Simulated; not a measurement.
# MgZnAuC6N6: one candidate of a structure search, part 2 of 3

Where does this trial cell of MgZnAuC6N6 go when cell and atoms are let free?

DFT PBE, scalar-relativistic, plane waves, PAW. Earlier steps stand in the parts before.

**4. A loose first relaxation**

The input, input.yaml:

```yaml
crystal:
  lattice:
    - [0.0, 5.0945, 5.0945]
    - [5.0945, 0.0, 5.0945]
    - [5.0945, 5.0945, 0.0]
  atoms:
    - { symbol: Mg, position: [0.75, 0.75, 0.75] }
    - { symbol: Zn, position: [0.0, 0.0, 0.0] }
    - { symbol: C, position: [0.81185592, 0.18814408, 0.18814408] }
    - { symbol: C, position: [0.18814408, 0.18814408, 0.81185592] }
    - { symbol: C, position: [0.81185592, 0.18814408, 0.81185592] }
    - { symbol: C, position: [0.18814408, 0.81185592, 0.81185592] }
    - { symbol: C, position: [0.81185592, 0.81185592, 0.18814408] }
    - { symbol: C, position: [0.18814408, 0.81185592, 0.18814408] }
    - { symbol: Au, position: [0.5, 0.5, 0.5], spin: 1.0 }
    - { symbol: "N", position: [0.6970262, 0.3029738, 0.3029738] }
    - { symbol: "N", position: [0.3029738, 0.3029738, 0.6970262] }
    - { symbol: "N", position: [0.6970262, 0.3029738, 0.6970262] }
    - { symbol: "N", position: [0.3029738, 0.6970262, 0.6970262] }
    - { symbol: "N", position: [0.6970262, 0.6970262, 0.3029738] }
    - { symbol: "N", position: [0.3029738, 0.6970262, 0.3029738] }
basis:
  ecutwfc: 420
kpoints:
  mp_grid: { grid: [4, 4, 4] }
hamiltonian:
  xc: pbe
scf:
  occupations: { method: gaussian, width: 0.1 }
  lower_state_search: "off"
output:
  forces: true
  stress: true
  eigenvalues: true
  populations: true
magnetization:
  spin_polarized: true
relax:
  adjacent_minimum: "off"
  f_tol: 0.04
  max_steps: 70
  cell: { stress_tol: 0.4 }
```

Command:

```bash
$ dft run input.yaml --threads 1 --pin off --max-ram 2560MiB --backend cpu --events-out ev --progress --plain --runs-dir out
```

The log of the run:

```text
Warning: RAYON_NUM_THREADS=1 ignored (pool sized by the plan → 1); use --threads N
Engine: dft, x86_64-unknown-linux-gnu
Pseudopotentials: kind: paw
Pseudopotential: Mg, paw, valence charge 10, recommended cutoff 420 eV (normal), Mg.paw
Pseudopotential: Zn, paw, valence charge 12, recommended cutoff 420 eV (normal), Zn.paw
Pseudopotential: C, paw, valence charge 4, recommended cutoff 420 eV (normal), C.paw
Pseudopotential: Au, paw, valence charge 19, recommended cutoff 420 eV (normal), Au.paw
Pseudopotential: N, paw, valence charge 5, recommended cutoff 420 eV (normal), N.paw
Functional definition: PBE
  parameter kappa = 0.804
  parameter beta = 0.06672455060314922
  exchange = pbe_x(kappa = kappa, mu = beta*pi^2/3)
  correlation = pbe_c(beta = beta)
Crystal: 15 atoms, lattice volume = 264.445 Å³
Basis set: ecut = 420 eV, 5065 PW (Γ), exchange–correlation on 100×100×100 points (8 copies of the dense FFT grid, shifted against one another)
Bands: 63, of which v1, the nominal top of the filled ones, is band 48 counted from 1 (47 counted from 0)
Symmetry: 24 space group operations
Space group: F-43m (ITA 216), of the structure as read, at distance tolerance 6.4e-5 Å
Magnetic group: BNS 216.74 (UNI 1576), of the structure as read, at distance tolerance 6.4e-5 Å
k-points: 8 of 64 (time reversal used)
Non-local potential: Mg, projectors of the file, l = 0: 3, l = 1: 2, l = 2: 1
Non-local potential: Zn, projectors of the file, l = 0: 2, l = 1: 2, l = 2: 3, l = 3: 1
Non-local potential: C, projectors of the file, l = 0: 2, l = 1: 2, l = 2: 1
Non-local potential: Au, projectors of the file, l = 0: 3, l = 1: 2, l = 2: 2, l = 3: 1
Non-local potential: N, projectors of the file, l = 0: 2, l = 1: 2, l = 2: 1
PAW form: soft (Blöchl's): semilocal exchange-correlation on the pseudo side does not see the compensation charge
PAW one-centre angular grid: Mg, 110 points (default); XC on 64 Gauss nodes
PAW one-centre angular grid: Zn, 590 points (default); XC on 64 Gauss nodes
PAW one-centre angular grid: C, 110 points (default); XC on 64 Gauss nodes
PAW one-centre angular grid: Au, 590 points (default); XC on 64 Gauss nodes
PAW one-centre angular grid: N, 110 points (default); XC on 64 Gauss nodes
Starting moments: Σ|m| = 1 μB on 1 of 15 sites
Initial wavefunctions: pseudopotential atomic-orbital guess
Functional: x = pbe(κ = 0.804, μ = 0.2195149727645171), c = pbe(β = 0.06672455060314922)
SCF iter   1: F=—  HF=-22212.722348 eV  |F-HF|=—  |Δ(HF+E_count)|=         —  Δρ=9.96e-2 (↑9.96e-2 ↓8.15e-2)  dr2=2.02e2  dr2_m=4.11e-1  M=0.027 μB ∫|m|=0.363 μB  β_m=0.30  ethr=3.10e-3  ⟨swp⟩=6.3  Hψ=4211  notcnv=0
preconditioner: auto → none  [metal: Δε(μ)=0.050 eV  Ē_g=10.331 eV  σ=0.100 eV  W_gap=0.27  n_scr=58 (ndim 8)  ℏωp=18.7 eV  f_vac=0.170  D(μ)=6.46/eV (n_scr^D=50)  sad-step TF]
SCF iter   2: F=—  HF=-22191.286106 eV  |F-HF|=—  |Δ(HF+E_count)|=    2.14e1  Δρ=3.77e-2 (↑3.67e-2 ↓3.77e-2)  dr2=2.67e1  dr2_m=1.18e-1  M=0.994 μB ∫|m|=1.009 μB  β_m=0.30  ethr=3.10e-3  ⟨swp⟩=3.8  Hψ=2492  notcnv=0  defer=105
SCF iter   3: F=—  HF=-22186.019989 eV  |F-HF|=—  |Δ(HF+E_count)|=    5.27e0  Δρ=2.70e-2 (↑2.70e-2 ↓2.61e-2)  dr2=8.20e0  dr2_m=7.41e-2  M=0.911 μB ∫|m|=0.922 μB  β_m=0.30  ethr=3.10e-3  ⟨swp⟩=3.0  Hψ=2058  notcnv=0  defer=111
SCF iter   4: F=—  HF=-22186.223343 eV  |F-HF|=—  |Δ(HF+E_count)|=   2.03e-1  Δρ=1.89e-2 (↑1.59e-2 ↓1.89e-2)  dr2=8.24e0  dr2_m=3.88e-2  M=0.998 μB ∫|m|=1.038 μB  β_m=1.00  ethr=3.10e-3  ⟨swp⟩=3.0  Hψ=1935  notcnv=0  defer=147
SCF iter   5: F=—  HF=-22185.114670 eV  |F-HF|=—  |Δ(HF+E_count)|=    1.11e0  Δρ=8.08e-3 (↑7.85e-3 ↓8.08e-3)  dr2=1.69e0  dr2_m=2.49e-3  M=0.997 μB ∫|m|=1.136 μB  β_m=0.30  ethr=3.10e-3  ⟨swp⟩=2.8  Hψ=1325  notcnv=0  defer=140
SCF iter   6: F=—  HF=-22185.152089 eV  |F-HF|=—  |Δ(HF+E_count)|=   3.74e-2  Δρ=1.49e-2 (↑1.49e-2 ↓1.47e-2)  dr2=5.29e0  dr2_m=1.41e-2  M=1.139 μB ∫|m|=1.196 μB  β_m=0.30  ethr=1.78e-3  ⟨swp⟩=3.7  Hψ=1937  notcnv=0  defer=134
SCF iter   7: F=—  HF=-22184.830002 eV  |F-HF|=—  |Δ(HF+E_count)|=   3.22e-1  Δρ=7.71e-3 (↑7.71e-3 ↓4.67e-3)  dr2=9.69e-1  dr2_m=1.27e-2  M=1.306 μB ∫|m|=1.366 μB  β_m=1.00  ethr=1.78e-3  ⟨swp⟩=2.4  Hψ=1233  notcnv=0  defer=116
SCF iter   8: F=—  HF=-22184.805762 eV  |F-HF|=—  |Δ(HF+E_count)|=   2.42e-2  Δρ=3.25e-3 (↑1.84e-3 ↓3.25e-3)  dr2=1.05e-1  dr2_m=6.78e-3  M=1.337 μB ∫|m|=1.446 μB  β_m=1.00  ethr=1.02e-3  ⟨swp⟩=2.4  Hψ=1036  notcnv=0  defer=116
SCF iter   9: F=—  HF=-22184.807208 eV  |F-HF|=—  |Δ(HF+E_count)|=   1.45e-3  Δρ=2.01e-3 (↑2.01e-3 ↓1.94e-3)  dr2=5.35e-3  dr2_m=8.80e-3  M=1.638 μB ∫|m|=1.741 μB  β_m=1.00  ethr=1.11e-4  ⟨swp⟩=1.1  Hψ=1085  notcnv=0  defer=116
SCF iter  10: F=—  HF=-22184.827854 eV  |F-HF|=—  |Δ(HF+E_count)|=   2.06e-2  Δρ=3.15e-3 (↑3.15e-3 ↓2.34e-3)  dr2=1.11e-1  dr2_m=1.02e-2  M=2.077 μB ∫|m|=2.178 μB  β_m=1.00  ethr=5.63e-6  ⟨swp⟩=2.4  Hψ=1651  notcnv=0  defer=116
SCF iter  11: F=—  HF=-22184.866676 eV  |F-HF|=—  |Δ(HF+E_count)|=   3.88e-2  Δρ=3.13e-3 (↑3.13e-3 ↓2.60e-3)  dr2=1.78e-1  dr2_m=6.31e-3  M=2.412 μB ∫|m|=2.520 μB  β_m=1.00  ethr=5.63e-6  ⟨swp⟩=2.5  Hψ=1621  notcnv=0  defer=116
SCF iter  12: F=—  HF=-22184.865460 eV  |F-HF|=—  |Δ(HF+E_count)|=   1.22e-3  Δρ=2.65e-3 (↑2.65e-3 ↓1.85e-3)  dr2=1.50e-1  dr2_m=9.97e-4  M=2.480 μB ∫|m|=2.604 μB  β_m=1.00  ethr=5.63e-6  ⟨swp⟩=2.4  Hψ=1792  notcnv=0  defer=126
SCF iter  13: F=—  HF=-22184.844665 eV  |F-HF|=—  |Δ(HF+E_count)|=   2.08e-2  Δρ=2.36e-3 (↑2.36e-3 ↓1.66e-3)  dr2=1.82e-2  dr2_m=8.57e-3  M=2.059 μB ∫|m|=2.235 μB  β_m=0.30  ethr=5.63e-6  ⟨swp⟩=2.9  Hψ=1851  notcnv=0  defer=126
SCF iter  14: F=—  HF=-22184.853786 eV  |F-HF|=—  |Δ(HF+E_count)|=   9.12e-3  Δρ=1.44e-3 (↑1.44e-3 ↓1.17e-3)  dr2=5.01e-2  dr2_m=1.32e-4  M=2.360 μB ∫|m|=2.504 μB  β_m=1.00  ethr=5.63e-6  ⟨swp⟩=2.1  Hψ=1745  notcnv=0  defer=126
SCF iter  15: F=—  HF=-22184.848917 eV  |F-HF|=—  |Δ(HF+E_count)|=   4.87e-3  Δρ=1.59e-3 (↑1.59e-3 ↓1.16e-3)  dr2=7.50e-3  dr2_m=4.14e-3  M=2.078 μB ∫|m|=2.254 μB  β_m=0.30  ethr=5.63e-6  ⟨swp⟩=2.1  Hψ=1422  notcnv=0  defer=132
SCF iter  16: F=—  HF=-22184.851420 eV  |F-HF|=—  |Δ(HF+E_count)|=   2.50e-3  Δρ=6.25e-4 (↑4.51e-4 ↓6.25e-4)  dr2=7.28e-3  dr2_m=1.33e-4  M=2.222 μB ∫|m|=2.382 μB  β_m=1.00  ethr=5.63e-6  ⟨swp⟩=2.1  Hψ=1172  notcnv=0  defer=132
SCF iter  17: F=—  HF=-22184.852503 eV  |F-HF|=—  |Δ(HF+E_count)|=   1.08e-3  Δρ=1.15e-3 (↑1.15e-3 ↓7.24e-4)  dr2=7.06e-3  dr2_m=1.69e-3  M=2.050 μB ∫|m|=2.227 μB  β_m=0.30  ethr=5.63e-6  ⟨swp⟩=1.8  Hψ=1103  notcnv=0  defer=132
Mixer restart at iter 17: flushing history
spin-set hold released at iteration 17 (site moments' squared step at or under half its running peak, from the soft ceiling on): the magnetisation degrees of freedom join the quasi-Newton model from the next iteration; the mixer history was flushed
SCF iter  18: F=—  HF=-22184.853819 eV  |F-HF|=—  |Δ(HF+E_count)|=   1.32e-3  Δρ=7.79e-4 (↑7.79e-4 ↓6.51e-4)  dr2=1.35e-2  dr2_m=6.15e-5  M=2.206 μB ∫|m|=2.363 μB  β_m=0.20  ethr=5.63e-6  ⟨swp⟩=2.1  Hψ=1334  notcnv=0  defer=132
SCF iter  19: F=—  HF=-22184.852540 eV  |F-HF|=—  |Δ(HF+E_count)|=   1.28e-3  Δρ=4.10e-4 (↑4.10e-4 ↓3.63e-4)  dr2=3.55e-4  dr2_m=3.36e-4  M=2.106 μB ∫|m|=2.274 μB  β_m=0.24  ethr=5.63e-6  ⟨swp⟩=2.2  Hψ=1067  notcnv=0  defer=132
SCF iter  20: F=—  HF=-22184.852803 eV  |F-HF|=—  |Δ(HF+E_count)|=   2.63e-4  Δρ=3.82e-4 (↑3.82e-4 ↓3.03e-4)  dr2=4.24e-4  dr2_m=2.47e-4  M=2.095 μB ∫|m|=2.264 μB  β_m=0.12  ethr=3.74e-7  ⟨swp⟩=2.0  Hψ=1330  notcnv=0  defer=132
SCF iter  21: F=—  HF=-22184.852918 eV  |F-HF|=—  |Δ(HF+E_count)|=   1.15e-4  Δρ=1.79e-4 (↑1.79e-4 ↓1.77e-4)  dr2=2.28e-5  dr2_m=7.41e-5  M=2.105 μB ∫|m|=2.272 μB  β_m=0.26  ethr=3.74e-7  ⟨swp⟩=2.5  Hψ=1139  notcnv=0  defer=132
SCF iter  22: F=—  HF=-22184.852993 eV  |F-HF|=—  |Δ(HF+E_count)|=   7.56e-5  Δρ=3.42e-5 (↑2.66e-5 ↓3.42e-5)  dr2=6.05e-6  dr2_m=1.18e-6  M=2.100 μB ∫|m|=2.265 μB  β_m=0.30  ethr=2.40e-8  ⟨swp⟩=2.5  Hψ=1717  notcnv=0  defer=131
SCF iter  23: F=—  HF=-22184.852997 eV  |F-HF|=—  |Δ(HF+E_count)|=   3.19e-6  Δρ=2.02e-5 (↑2.02e-5 ↓1.50e-5)  dr2=1.17e-6  dr2_m=4.54e-7  M=2.096 μB ∫|m|=2.262 μB  β_m=0.47  ethr=6.36e-9  ⟨swp⟩=2.0  Hψ=1273  notcnv=0  defer=131
SCF iter  24: F=—  HF=-22184.852998 eV  |F-HF|=—  |Δ(HF+E_count)|=   1.71e-6  Δρ=1.38e-5 (↑9.33e-6 ↓1.38e-5)  dr2=6.59e-7  dr2_m=1.02e-7  M=2.096 μB ∫|m|=2.261 μB  β_m=0.47  ethr=1.23e-9  ⟨swp⟩=2.2  Hψ=1406  notcnv=0  defer=131
iter 25 did not close the SCF: its close was put off for a magnetic moment that had not settled (scf_convergence_deferred on its scf_iter line)
SCF iter  25: F=-22184.852999 eV  HF=-22184.852999 eV  |F-HF|=1.36e-8  |Δ(HF+E_count)|=   2.48e-7  Δρ=3.63e-6 (↑1.81e-6 ↓3.63e-6)  dr2=2.96e-8  dr2_m=1.47e-8  M=2.096 μB ∫|m|=2.261 μB  β_m=0.73  ethr=1.05e-10  ⟨swp⟩=12.0  Hψ=5731  notcnv=0
iter 26 did not close the SCF: its close was put off for a magnetic moment that had not settled (scf_convergence_deferred on its scf_iter line)
SCF iter  26: F=-22184.852999 eV  HF=-22184.852999 eV  |F-HF|=1.62e-9  |Δ(HF+E_count)|=   1.01e-8  Δρ=1.46e-6 (↑1.46e-6 ↓1.10e-6)  dr2=3.64e-9  dr2_m=3.16e-9  M=2.096 μB ∫|m|=2.261 μB  β_m=0.87  ethr=3.11e-11  ⟨swp⟩=2.1  Hψ=3095  notcnv=0
SCF iter  27: F=-22184.852999 eV  HF=-22184.852999 eV  |F-HF|=9.39e-10  |Δ(HF+E_count)|=   2.31e-9  Δρ=5.83e-7 (↑5.83e-7 ↓3.22e-7)  dr2=1.56e-9  dr2_m=3.91e-10  M=2.096 μB ∫|m|=2.261 μB  ethr=3.83e-12  ⟨swp⟩=1.0  Hψ=2475  notcnv=0
SCF 1 converged in 27 iterations: F = -22184.852999 eV  dr2 = 1.56e-9
relax step   1: F+E_penalty+E_count = -22184.85299864 eV  Δ(F+E_penalty+E_count) = +0.000e0 eV  max|allowed force component| = 3.214e0 eV/Å  Δτ_max = 0.0000 Å  P = +16.097 GPa  Ω = 264.445 Å³  (27 SCF iters, dr2 threshold 1.00e-7 eV, accepted)
[... from here on, the SCF cycles and remarks between the steps are left out ...]
relax step   2: F+E_penalty+E_count = -22187.79097581 eV  Δ(F+E_penalty+E_count) = -2.938e0 eV  max|allowed force component| = 1.278e0 eV/Å  Δτ_max = 0.0299 Å  P = +4.749 GPa  Ω = 304.355 Å³  energy of the carried Pulay correction = -8.139e-2 eV  (19 SCF iters, dr2 threshold 1.50e-6 eV, accepted)
relax step   3: F+E_penalty+E_count = -22188.29461199 eV  Δ(F+E_penalty+E_count) = -5.036e-1 eV  max|allowed force component| = 2.199e-1 eV/Å  Δτ_max = 0.0383 Å  P = +1.351 GPa  Ω = 324.677 Å³  energy of the carried Pulay correction = -1.186e-1 eV  (11 SCF iters, dr2 threshold 1.50e-6 eV, accepted)
relax step   4: F+E_penalty+E_count = -22188.34211048 eV  Δ(F+E_penalty+E_count) = -4.750e-2 eV  max|allowed force component| = 1.187e-1 eV/Å  Δτ_max = 0.0201 Å  P = +0.072 GPa  Ω = 332.480 Å³  energy of the carried Pulay correction = -1.323e-1 eV  (8 SCF iters, dr2 threshold 1.50e-6 eV, accepted)
relax step   5: F+E_penalty+E_count = -22188.34310414 eV  Δ(F+E_penalty+E_count) = -9.937e-4 eV  max|allowed force component| = 1.862e-2 eV/Å  Δτ_max = 0.0067 Å  P = -0.010 GPa  Ω = 333.632 Å³  energy of the carried Pulay correction = -1.342e-1 eV  (8 SCF iters, dr2 threshold 8.81e-7 eV, accepted)
relax step   6: F+E_penalty+E_count = -22188.74390960 eV  Δ(F+E_penalty+E_count) = -4.008e-1 eV  max|allowed force component| = 1.474e-2 eV/Å  Δτ_max = 0.0000 Å  P = +1.380 GPa  Ω = 333.632 Å³  stress off target by 1.38e0 GPa  SCF on the basis re-selected at this cell (its energy is not comparable with the rows above)  (11 SCF iters)
relax step   7: F+E_penalty+E_count = -22188.77307701 eV  Δ(F+E_penalty+E_count) = -2.917e-2 eV  max|allowed force component| = 3.779e-2 eV/Å  Δτ_max = 0.0088 Å  P = +0.421 GPa  Ω = 341.478 Å³  energy of the carried Pulay correction = -1.486e-2 eV  (8 SCF iters, dr2 threshold 1.50e-6 eV, accepted)
relax step   8: F+E_penalty+E_count = -22188.75700880 eV  Δ(F+E_penalty+E_count) = +1.607e-2 eV  max|allowed force component| = 3.671e-2 eV/Å  Δτ_max = 0.0071 Å  P = -0.385 GPa  Ω = 348.999 Å³  energy of the carried Pulay correction = -3.159e-2 eV  (11 SCF iters, dr2 threshold 4.43e-7 eV, accepted)
relax step   9: F+E_penalty+E_count = -22188.78974903 eV  Δ(F+E_penalty+E_count) = -3.274e-2 eV  max|allowed force component| = 3.803e-2 eV/Å  Δτ_max = 0.0000 Å  P = -0.381 GPa  Ω = 348.999 Å³  stress off target by 3.81e-1 GPa  SCF on the basis re-selected at this cell (its energy is not comparable with the rows above)  (11 SCF iters)
basis re-selected at this cell: Δ(F+E_penalty+E_count) = -3.274e-2 eV, ΔP = +0.003 GPa vs the last step (what re-selecting the basis moved, of the pressure what is left beyond the Pulay correction that the steps carried, after the strain that the cell walked since its last selection, with what the two solves' SCF thresholds leave and, on support functions, any second-order correction that the steps lacked; it is no measure of the basis error at this ecutwfc). This SCF's stress stands 3.81e-1 GPa from its target on what of the cell is left free (relax.cell.stress_tol is 4.00e-1 GPa) and its largest allowed force component is 3.80e-2 eV/Å (relax.f_tol is 4.00e-2 eV/Å): within both
SCF converged after 11 iterations
Magnetization: 2.9579 μB (48.9789 up, 46.0211 down)
Absolute magnetization: 3.1159 μB (∫|ρ↑−ρ↓|, with the PAW one-centre terms)
Spin contamination: 0.0049 ħ² per cell (⟨S²⟩ above its minimum at these occupations)
Per-site moments (μB) at R_I (Å): [(0.7277764516467123, 1.6471383032372087), (0.033442284371749606, 0.9152008272000066), (0.015303821698677927, 0.4830625466783307), (0.015303821698677913, 0.4830625466783307), (0.015303821698677837, 0.48306254667833015), (0.01530382169867783, 0.48306254667833015), (0.01530382169867785, 0.48306254667833054), (0.015303821698677935, 0.4830625466783307), (0.8787150730104182, 0.9068314952983703), (0.07182513654297833, 0.4830625466783307), (0.07182513654297829, 0.4830625466783307), (0.07182513654297805, 0.48306254667833015), (0.07182513654297797, 0.48306254667833015), (0.0718251365429781, 0.48306254667833054), (0.07182513654297831, 0.4830625466783307)]
Free energy (F): -22188.789749 eV
Harris-Foulkes:  -22188.789749 eV  (|F-HF|=9.06e-10)
Internal energy: -22188.784674 eV  (E = F + TS)
E sigma→0 (E₀):  -22188.787211 eV
Entropy (-TS):   -0.005075 eV (-0.338 meV/atom)
Fermi energy:    0.608617 eV
--- Per-component energies (eV) ---
  E_band       = -1432.075125
  E_kinetic    = 2072.904226
  E_local      = -13029.745223  (includes V_loc(G=0)·N_el)
  E_nonlocal   = 1243.968844
  E_hartree    = 5183.203505
  E_xc         = -1014.874434
  E_vxc        = -1140.791754  (∫ρ·V_xc dr)
  E_paw        = -13187.864591  (= ΣΔE_a)
  E_vpaw       = -944.823843  (= ΣTr[D̂ρ^β])
  E_aug_tail   = 0.001507  (compensation charges beyond the density's cutoff)
  E_ewald      = -3456.378508
  E_smearing   = -0.005075  (= −TS)
  E_closure    = -0.000000  (closes the sum)
  Σ components = -22188.789749   (vs F -22188.789749, Δ=0.00e0)
--- Forces (eV/Å), atoms counted from 1 ---
  atom   1  Mg     0.00000000    -0.00000000    -0.00000000
  atom   2  Zn     0.00000000    -0.00000000    -0.00000000
  atom   3  C      0.00370356    -0.00000000     0.00000000
  atom   4  C      0.00000000    -0.00000000     0.00370356
  atom   5  C     -0.00000000    -0.00370356    -0.00000000
  atom   6  C     -0.00370356     0.00000000    -0.00000000
  atom   7  C     -0.00000000     0.00000000    -0.00370356
  atom   8  C      0.00000000     0.00370356     0.00000000
  atom   9  Au    -0.00000000     0.00000000     0.00000000
  atom  10  N     -0.03802810     0.00000000     0.00000000
  atom  11  N      0.00000000    -0.00000000    -0.03802810
  atom  12  N     -0.00000000     0.03802810     0.00000000
  atom  13  N      0.03802810     0.00000000    -0.00000000
  atom  14  N     -0.00000000     0.00000000     0.03802810
  atom  15  N      0.00000000    -0.03802810     0.00000000
  max |Σ_I F_I| component: 9.25e-18 eV/Å
--- Stress (GPa, compression-positive) ---
       -0.381313      -0.000000       0.000000
       -0.000000      -0.381313       0.000000
        0.000000       0.000000      -0.381313
  P = ⅓ Tr σ = -0.3813 GPa (-3.813 kbar)
--- Band table (eV; the first three rows and the last of 16) ---
  k-point 0 ↑: bands = ["-106.1236", "-77.3346", "-57.5788", "-57.5788", "-57.5788", "-44.1000", "-44.1000", "-44.1000", "-17.0317", "-16.8600", "-16.8600", "-16.8600", "-16.8437", "-16.8437", "-8.3062", "-7.6968", "-7.6968", "-6.2213", "-6.2213", "-6.2213", "-5.8215", "-5.4085", "-5.4085", "-4.9300", "-4.9300", "-4.9300", "-4.6007", "-4.6007", "-4.6007", "-3.2352", "-3.2352", "-3.2352", "-2.8330", "-2.8330", "-2.8330", "-2.7611", "-2.7611", "-2.7611", "-2.5181", "-2.5181", "-2.5181", "-2.4446", "-2.4446", "-2.4446", "-1.5099", "-1.5099", "-0.6168", "0.5194", "0.5194", "3.9384", "3.9384", "3.9384", "4.7207", "4.7207", "4.7207", "4.9752", "4.9752", "4.9752", "5.6285", "5.7836", "5.7836", "5.7836", "6.3692"]
[... 3 lines left out ...]
--- Relaxed structure (7 steps of the walk, 7 accepted, 2 SCFs on fresh bases) ---
  F+E_penalty+E_count = -22188.78974903 eV   max|allowed force component| = 3.803e-2 eV/Å   (the final SCF, on the basis selected at the relaxed cell)
  cell:  # Å, volume = 348.9993 Å³
    - [5.394443154402479e-33, 5.588108773761717, 5.588108773761717]
    - [5.588108773761717, -2.3647120980821247e-33, 5.588108773761717]
    - [5.588108773761717, 5.588108773761717, -7.69223723549411e-34]
  atoms:
    - { symbol: Mg, position: [0.75, 0.75, 0.75] }
    - { symbol: Zn, position: [-2.5538180527679043e-19, -1.0499029772489958e-19, 7.661454158303583e-20] }
    - { symbol: C, position: [0.8014830453535993, 0.19851695464640073, 0.19851695464640073] }
    - { symbol: C, position: [0.19851695464640073, 0.19851695464640073, 0.8014830453535993] }
    - { symbol: C, position: [0.8014830453535995, 0.1985169546464005, 0.8014830453535995] }
    - { symbol: C, position: [0.1985169546464005, 0.8014830453535995, 0.8014830453535995] }
    - { symbol: C, position: [0.8014830453535995, 0.8014830453535995, 0.1985169546464005] }
    - { symbol: C, position: [0.19851695464640073, 0.8014830453535993, 0.19851695464640073] }
    - { symbol: Au, position: [0.5, 0.5, 0.5] }
    - { symbol: N, position: [0.6967015560670299, 0.3032984439329701, 0.3032984439329701] }
    - { symbol: N, position: [0.3032984439329701, 0.3032984439329701, 0.6967015560670299] }
    - { symbol: N, position: [0.6967015560670301, 0.3032984439329699, 0.6967015560670302] }
    - { symbol: N, position: [0.3032984439329699, 0.6967015560670301, 0.6967015560670302] }
    - { symbol: N, position: [0.6967015560670301, 0.6967015560670301, 0.3032984439329699] }
    - { symbol: N, position: [0.3032984439329701, 0.6967015560670299, 0.3032984439329701] }
--- Löwdin populations: 15 sites ---
  site symbol       q [e]    m [muB]
     0     Mg      9.0366     0.9352
     1     Zn     10.5349     0.0235
     2      C      4.2040     0.0152
     3      C      4.2040     0.0152
     4      C      4.2040     0.0152
     5      C      4.2040     0.0152
     6      C      4.2040     0.0152
     7      C      4.2040     0.0152
     8     Au     17.6471     0.8062
     9      N      5.2843     0.1709
    10      N      5.2843     0.1709
    11      N      5.2843     0.1709
    12      N      5.2843     0.1709
    13      N      5.2843     0.1709
    14      N      5.2843     0.1709
  spilling = 0.008964 (of n_electrons = 95.000000)
```

Run time: 6.3 min. Hardware: 1 thread of Intel Xeon Platinum 8259CL at 2.50GHz (Skylake/Cascade Lake), shared host; peak memory 0.8 GiB.

The steps of the relaxation:

| step | E - E(step 1) (eV/cell) | largest force component (eV/Å) | pressure (GPa) | volume (Å³) |
| --- | --- | --- | --- | --- |
| 1 | 0.0000 | 3.2140 | 16.10 | 264.44 |
| 2 | -2.9380 | 1.2780 | 4.75 | 304.36 |
| 3 | -3.4416 | 0.2199 | 1.35 | 324.68 |
| 4 | -3.4891 | 0.1187 | 0.07 | 332.48 |
| 5 | -3.4901 | 0.0186 | -0.01 | 333.63 |
| 6 | -3.8909 | 0.0147 | 1.38 | 333.63 |
| 7 | -3.9201 | 0.0378 | 0.42 | 341.48 |
| 8 | -3.9040 | 0.0367 | -0.38 | 349.00 |
| 9 | -3.9368 | 0.0380 | -0.38 | 349.00 |

Step 1 is the start. Steps 6, 9 each repeat the geometry before them on a plane-wave basis chosen anew, so the energy can jump there without any move. The walk judges its steps with a correction for the finite basis (Pulay term) that this column leaves out, so accepted steps can climb here and lower ones be refused.

|  | before | after | change |
| --- | --- | --- | --- |
| a (Å) | 7.205 | 7.903 | +9.7 % |
| b (Å) | 7.205 | 7.903 | +9.7 % |
| c (Å) | 7.205 | 7.903 | +9.7 % |
| volume (Å³/atom) | 17.63 | 23.27 | +32.0 % |
| shortest distance (Å) | 1.170 | 1.171 | +0.1 % |
| space group (0.01 Å) | F-43m | F-43m | same |

Forces and stress were held to the start's 24 operations: a distortion of lower symmetry was not tested.

By site:

```csv
atom,moment in the atom's sphere (μB),Löwdin electrons
Mg1,0.73,9.04
Zn2,0.03,10.53
C3,0.02,4.20
C4,0.02,4.20
C5,0.02,4.20
C6,0.02,4.20
C7,0.02,4.20
C8,0.02,4.20
Au9,0.88,17.65
N10,0.07,5.28
N11,0.07,5.28
N12,0.07,5.28
N13,0.07,5.28
N14,0.07,5.28
N15,0.07,5.28
```

The Löwdin counts miss 0.85 of the 95 electrons, which the atomic orbitals do not span, so they are no charges.

(Continued in part 3 of 3.)
